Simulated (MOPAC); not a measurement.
**One shape, several levels: C2H5ClSSi (SMILES [SiH3]/C(S)=C/Cl)**

We compute a comparison of 4 runs (PM3, PM6, PM6-D3H4, PM7) of C2H5ClSSi. 

Program for the calculation: MOPAC 23.2.5.

6 further runs of the same task are left out: 1 that didn't finish, 5 set aside as unsound or not needed.

## 1. Starting point

C2H5ClSSi: 10 atoms, total charge 0, spin state singlet. SMILES: `[SiH3]/C(S)=C/Cl`. The shape is that of a GFN2-xTB optimisation. This is one conformer, not always the lowest.

Bond lengths: Si1–C2 1.896 Å, C2–S3 1.758 Å, C2–C4 1.327 Å, C4–Cl5 1.736 Å, Si1–H6 1.461 Å, Si1–H7 1.462 Å, Si1–H8 1.461 Å, S3–H9 1.335 Å, C4–H10 1.077 Å. Some angles: Si1–C2–S3 113.6°, Si1–C2–C4 122.8°, S3–C2–C4 123.6°, C2–C4–Cl5 125.4°, C2–Si1–H6 107.1°, C2–Si1–H7 107.7°, C2–Si1–H8 107.7°, C2–S3–H9 96.1°, C2–C4–H10 121.8°, Cl5–C4–H10 112.7°.

## 2. Energy and forces at PM3 (run 1)

The input, job.mop:

```
DISP BONDS GRADIENTS 1SCF PM3 AUX(PRECISION=6) T=10M THREADS=1
C2H5ClSSi gradient

Si    -0.417940 +1    -1.568980 +1     0.040210 +1
C      0.213570 +1     0.217370 +1     0.097240 +1
S      1.686930 +1     0.412370 +1     1.036300 +1
C     -0.404600 +1     1.219290 +1    -0.515850 +1
Cl     0.111030 +1     2.876600 +1    -0.506340 +1
H     -1.638470 +1    -1.568690 +1    -0.762730 +1
H     -0.674610 +1    -1.992710 +1     1.415370 +1
H      0.627880 +1    -2.390890 +1    -0.564920 +1
H      1.803370 +1     1.728320 +1     0.844460 +1
H     -1.307160 +1     1.067310 +1    -1.083740 +1
```

Started as:

```bash
mopac job.mop
```

job.out:

```text
MOPAC v23.2.5
PM3 CALCULATION RESULTS
[...]
           Empirical Formula: C2 H5 Si S Cl  =    10 atoms
      MOLECULAR POINT GROUP   :   Cs
[...]
     SCF FIELD WAS ACHIEVED
[...]
                              SUM =         15.21043 KCAL/MOL = FINAL HEAT OF FORMATION
          TOTAL ENERGY            =       -888.55826 EV
          ELECTRONIC ENERGY       =      -2757.90475 EV
          CORE-CORE REPULSION     =       1869.34649 EV
          COSMO AREA              =        151.96 SQUARE ANGSTROMS
          COSMO VOLUME            =        149.22 CUBIC ANGSTROMS
          GRADIENT NORM           =         57.42306          =       18.15877 PER ATOM
          IONIZATION POTENTIAL    =          8.901534 EV
          HOMO LUMO ENERGIES (EV) =         -8.902 -0.012
          NO. OF FILLED LEVELS    =         15
          MOLECULAR WEIGHT        =        124.6600         POINT GROUP:  Cs
[...]
 DIPOLE           X         Y         Z       TOTAL
 POINT-CHG.    -0.313    -1.682     0.134     1.716
 HYBRID        -0.826     1.348    -0.825     1.783
 SUM           -1.139    -0.334    -0.691     1.373
[...]
 * JOB ENDED NORMALLY *
[...]
```

Run time: 0.04 s. Hardware: 1 thread of Arm Neoverse N1, shared host.

## 3. Energy and gradient at PM6 (run 2)

The input, calc.mop:

```
PM6 1SCF BONDS GRADIENTS DISP AUX(PRECISION=6) THREADS=1
C2H5ClSSi, PM6

Si    -0.417940 1    -1.568980 1     0.040210 1
C      0.213570 1     0.217370 1     0.097240 1
S      1.686930 1     0.412370 1     1.036300 1
C     -0.404600 1     1.219290 1    -0.515850 1
Cl     0.111030 1     2.876600 1    -0.506340 1
H     -1.638470 1    -1.568690 1    -0.762730 1
H     -0.674610 1    -1.992710 1     1.415370 1
H      0.627880 1    -2.390890 1    -0.564920 1
H      1.803370 1     1.728320 1     0.844460 1
H     -1.307160 1     1.067310 1    -1.083740 1
```

Started as:

```bash
mopac calc.mop
```

calc.out:

```text
MOPAC v23.2.5
PM6 CALCULATION RESULTS
[...]
           Empirical Formula: C2 H5 Si S Cl  =    10 atoms
      MOLECULAR POINT GROUP   :   Cs
[...]
     SCF FIELD WAS ACHIEVED
[...]
                              SUM =          4.38057 KCAL/MOL = FINAL HEAT OF FORMATION
          TOTAL ENERGY            =       -814.48316 EV
          ELECTRONIC ENERGY       =      -2707.38089 EV
          CORE-CORE REPULSION     =       1892.89773 EV
          COSMO AREA              =        151.96 SQUARE ANGSTROMS
          COSMO VOLUME            =        149.22 CUBIC ANGSTROMS
          GRADIENT NORM           =         39.58052          =       12.51646 PER ATOM
          IONIZATION POTENTIAL    =          8.827436 EV
          HOMO LUMO ENERGIES (EV) =         -8.827 -0.236
          NO. OF FILLED LEVELS    =         15
          MOLECULAR WEIGHT        =        124.6600         POINT GROUP:  Cs
[...]
 DIPOLE           X         Y         Z       TOTAL
 POINT-CHG.    -1.364    -2.253    -0.452     2.672
 HYBRID         0.191     1.287    -0.134     1.308
 SUM           -1.172    -0.967    -0.585     1.628
[...]
 * JOB ENDED NORMALLY *
[...]
```

It took 0.04 s on 1 thread of Arm Neoverse N1, shared host.

Run 3 isn't shown in full; the table further down has it.

## 4. Energy and gradient at PM7 (run 4)

The input, job.mop:

```
PM7 1SCF DISP GRADIENTS BONDS AUX(PRECISION=9) THREADS=1
C2H5ClSSi, PM7

Si -0.417940 1 -1.568980 1 0.040210 1
C 0.213570 1 0.217370 1 0.097240 1
S 1.686930 1 0.412370 1 1.036300 1
C -0.404600 1 1.219290 1 -0.515850 1
Cl 0.111030 1 2.876600 1 -0.506340 1
H -1.638470 1 -1.568690 1 -0.762730 1
H -0.674610 1 -1.992710 1 1.415370 1
H 0.627880 1 -2.390890 1 -0.564920 1
H 1.803370 1 1.728320 1 0.844460 1
H -1.307160 1 1.067310 1 -1.083740 1
```

Started as:

```bash
mopac job.mop
```

job.out:

```text
MOPAC v23.2.5
PM7 CALCULATION RESULTS
[...]
           Empirical Formula: C2 H5 Si S Cl  =    10 atoms
      MOLECULAR POINT GROUP   :   Cs
[...]
     SCF FIELD WAS ACHIEVED
[...]
                              SUM =          4.05744 KCAL/MOL = FINAL HEAT OF FORMATION
          TOTAL ENERGY            =       -857.88215 EV
          ELECTRONIC ENERGY       =      -2786.76470 EV
          CORE-CORE REPULSION     =       1928.88255 EV
          COSMO AREA              =        151.96 SQUARE ANGSTROMS
          COSMO VOLUME            =        149.22 CUBIC ANGSTROMS
          GRADIENT NORM           =         46.75780          =       14.78611 PER ATOM
          IONIZATION POTENTIAL    =          8.915330 EV
          HOMO LUMO ENERGIES (EV) =         -8.915 -0.547
          NO. OF FILLED LEVELS    =         15
          MOLECULAR WEIGHT        =        124.6600         POINT GROUP:  Cs
[...]
 DIPOLE           X         Y         Z       TOTAL
 POINT-CHG.    -0.911    -2.307    -0.139     2.484
 HYBRID        -0.165     1.109    -0.336     1.171
 SUM           -1.076    -1.198    -0.475     1.679
[...]
 * JOB ENDED NORMALLY *
[...]
```

Run time: 0.04 s. Hardware: 1 thread of Arm Neoverse N1, shared host.

## 5. All runs side by side

```tsv
run	level	heat of formation (kcal/mol)	dipole moment (D)	HOMO energy (eV)	LUMO energy (eV)	wall time
1	PM3	15.21	1.37	-8.90	-0.01	0.04 s
2	PM6	4.38	1.63	-8.83	-0.24	0.04 s
3	PM6-D3H4	3.91	1.63	-8.83	-0.24	0.06 s
4	PM7	4.06	1.68	-8.91	-0.55	0.04 s
```

## 6. Outcome

```
                                        quantity         value
                             run 4: total energy  -31.52659 Eh
                            run 4: dipole moment        1.68 D
                              run 4: HOMO energy      -8.91 eV
                              run 4: LUMO energy      -0.55 eV
                            run 4: HOMO–LUMO gap       8.37 eV
                        run 4: dispersion energy  -2.06 kJ/mol
run 4: heat of formation at this unrelaxed shape  4.1 kcal/mol
                 run 4: largest force on an atom    1.198 eV/Å
```

What this shows: The dipole moment (its size) runs from 1.37 D (PM3) to 1.68 D (PM7). The HOMO–LUMO gap runs from 8.37 eV (PM7) to 8.89 eV (PM3). Force-field and semi-empirical energies have zeros of their own, so their totals don't compare. All runs together took 0.18 s, the longest 0.06 s.
